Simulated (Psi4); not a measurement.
# GeHF (SMILES [F][GeH]) at B3LYP/6-31G(d) (spherical functions)

What is the vertical singlet–triplet gap of GeHF at B3LYP/6-31G* (spherical functions)? 

The calculation is run with Psi4 1.11.

## 1. Starting point

GeHF has 3 atoms, charge 0, and is taken as a singlet. SMILES: `[F][GeH]`. Geometry: relaxed at PBE0-D4/def2-TZVP.

Bond lengths: F1–Ge2 1.757 Å, Ge2–H3 1.609 Å. Angles: F1–Ge2–H3 94.2°.

## 2. Energy and gradient at B3LYP/6-31G(d) (spherical functions)

Contents of fgeh.xyz:

```xyz
3
FGeH
F      0.672100     1.012600     0.469700
Ge    -0.657900     0.195200    -0.335600
H     -0.025200    -1.272700    -0.147400
```

Contents of run.py:

```python
import numpy as np
from ase.calculators.psi4 import Psi4
from ase.io import read

a = read('fgeh.xyz')
calc = Psi4(atoms=a, method='b3lyp', basis='6-31G*', memory='1600MB', num_threads=1, charge=0, multiplicity=1, label='calc')
calc.psi4.set_options({'puream': True, 'e_convergence': 1e-09, 'd_convergence': 1e-08, 'scf_type': 'pk', 'dft_radial_points': 99, 'dft_spherical_points': 590})
a.calc = calc

forces = a.get_forces()
print(f'energy: {a.get_potential_energy():.6f} eV')
print('forces / eV A^-1')
print(np.round(forces, 5))
```

The run is started by

```
$ python run.py
```

calc.dat (excerpt; [...] marks lines left out):

```text
[...]
  Running in c1 symmetry.
[...]
  Nuclear repulsion =   99.212640357430828
[...]
  Multiplicity = 1
[...]
  Nalpha       = 21
  Nbeta        = 21
[...]
    Number of basis functions: 48
[...]
   @RKS iter   1: -2175.97354474219128   -2.44625e+00   5.47701e-02 ADIIS/DIIS
[...]
   @RKS iter  11: -2177.20320490053246    4.54747e-13   2.25803e-09 DIIS
[...]
    Orbital Energies [Eh]
    ---------------------
    Doubly Occupied:
       1A   -398.762458     2A    -49.837599     3A    -44.363251
       4A    -44.360813     5A    -44.359530     6A    -24.659030
       7A     -6.267143     8A     -4.443156     9A     -4.436369
      10A     -4.430694    11A     -1.252726    12A     -1.243311
      13A     -1.238646    14A     -1.238391    15A     -1.232736
      16A     -1.123013    17A     -0.531513    18A     -0.405583
      19A     -0.393991    20A     -0.379386    21A     -0.253409
[...]
  @RKS Final Energy: -2177.20320490053246
   => Energetics <=
    Nuclear Repulsion Energy =             99.2126403574308284
    One-Electron Energy =               -3231.4526980791906681
    Two-Electron Energy =                1027.3853431866718893
    DFT Exchange-Correlation Energy =     -72.3484903654445475
    Empirical Dispersion Energy =           0.0000000000000000
    VV10 Nonlocal Energy =                  0.0000000000000000
    Total Energy =                      -2177.2032049005324552
[...]
 Multipole Moments:
 ------------------------------------------------------------------------------------
     Multipole            Electronic (a.u.)      Nuclear  (a.u.)        Total (a.u.)
 ------------------------------------------------------------------------------------
 L = 1.  Multiply by 2.5417464519 to convert [e a0] to [Debye]
 Dipole X            :         -2.4139489            1.9255254           -0.4884235
 Dipole Y            :          0.4324279           -0.7441183           -0.3116904
 Dipole Z            :         -1.2605060            0.9635627           -0.2969433
 Magnitude           :                                                    0.6510635
[...]
  -Total Gradient:
     Atom            X                  Y                   Z
    ------   -----------------  -----------------  -----------------
       1       -0.002977695031    -0.003182603076    -0.001944930703
       2        0.003898208120    -0.001801024906     0.001919804902
       3       -0.000922430708     0.004983107497     0.000024033778
[...]
```

Standard output:

```text
energy: -59244.716862 eV
forces / eV A^-1
[[ 0.15312  0.16366  0.10001]
 [-0.20045  0.09261 -0.09872]
 [ 0.04743 -0.25624 -0.00124]]
```

Wall time 4.8 s (1 thread of Intel Xeon 6975P-C (Granite Rapids), shared host); peak memory 0.46 GiB.

## 3. The triplet at the same level

Contents of job.inp:

```
memory 1600 MB

molecule mol {
  0 3
  F      0.672100     1.012600     0.469700
  Ge    -0.657900     0.195200    -0.335600
  H     -0.025200    -1.272700    -0.147400
  units angstrom
  symmetry c1
  no_reorient
  no_com
}

set {
  basis 6-31G*
  reference uks
  puream true
  e_convergence 1e-09
  d_convergence 1e-08
  scf_type pk
  dft_radial_points 99
  dft_spherical_points 590
  maxiter 200
}

gradient("b3lyp")
print_variables()
```

The run is started by

```
$ psi4 job.inp job.out -n 1
```

job.out (excerpt; [...] marks lines left out):

```text
[...]
  Running in c1 symmetry.
[...]
  Nuclear repulsion =   99.212640357430828
[...]
  Multiplicity = 3
[...]
  Nalpha       = 22
  Nbeta        = 20
[...]
    Number of basis functions: 48
[...]
   @UKS iter   1: -2175.82475989114209   -2.29747e+00   5.51422e-02 ADIIS/DIIS
[...]
   @UKS iter  13: -2177.12435013268623   -4.09273e-12   7.37301e-09 DIIS
[...]
   @S^2 Observed:                2.004708010E+00
[...]
  @UKS Final Energy: -2177.12435013268623
   => Energetics <=
    Nuclear Repulsion Energy =             99.2126403574308284
    One-Electron Energy =               -3231.2170474955219106
    Two-Electron Energy =                1027.2071361144737693
    DFT Exchange-Correlation Energy =     -72.3270791090689329
    Empirical Dispersion Energy =           0.0000000000000000
    VV10 Nonlocal Energy =                  0.0000000000000000
    Total Energy =                      -2177.1243501326862315
[...]
 Multipole Moments:
 ------------------------------------------------------------------------------------
     Multipole            Electronic (a.u.)      Nuclear  (a.u.)        Total (a.u.)
 ------------------------------------------------------------------------------------
 L = 1.  Multiply by 2.5417464519 to convert [e a0] to [Debye]
 Dipole X            :         27.8579498          -28.4008829           -0.5429331
 Dipole Y            :        -27.0261065           26.6207609           -0.4053456
 Dipole Z            :         12.2479909          -12.5842532           -0.3362623
 Magnitude           :                                                    0.7564084
[...]
  -Total Gradient:
     Atom            X                  Y                   Z
    ------   -----------------  -----------------  -----------------
       1       -0.000599166506    -0.011637402107    -0.001545650560
       2       -0.008070226624     0.008057679309    -0.003520052557
       3        0.008668168699     0.003580053520     0.005065075422
[...]
```

It took 6.9 s on 1 thread of Intel Xeon 6975P-C (Granite Rapids), shared host; peak memory 0.42 GiB.

## 4. Outcome

At B3LYP/6-31G* (spherical functions):

| quantity | value |
| --- | --- |
| singlet: total energy | -2177.20320 Eh |
| singlet: dipole moment | 1.65 D |
| singlet: HOMO energy | -6.90 eV |
| singlet: LUMO energy | -2.93 eV |
| singlet: HOMO–LUMO gap | 3.97 eV |
| singlet: largest force on an atom | 0.261 eV/Å |
| triplet: total energy | -2177.12435 Eh |
| triplet: dipole moment | 1.92 D |
| triplet: HOMO energy (highest over α and β) | -4.85 eV |
| triplet: ⟨S²⟩ | 2.005 |
| triplet: largest force on an atom | 0.614 eV/Å |
| vertical energy of the triplet above the singlet | 2.146 eV |

At this shape the triplet lies 2.15 eV (207 kJ/mol) above the singlet. The largest force (singlet) is 0.26 eV/Å: the shape isn't a stationary point for this species at this level.
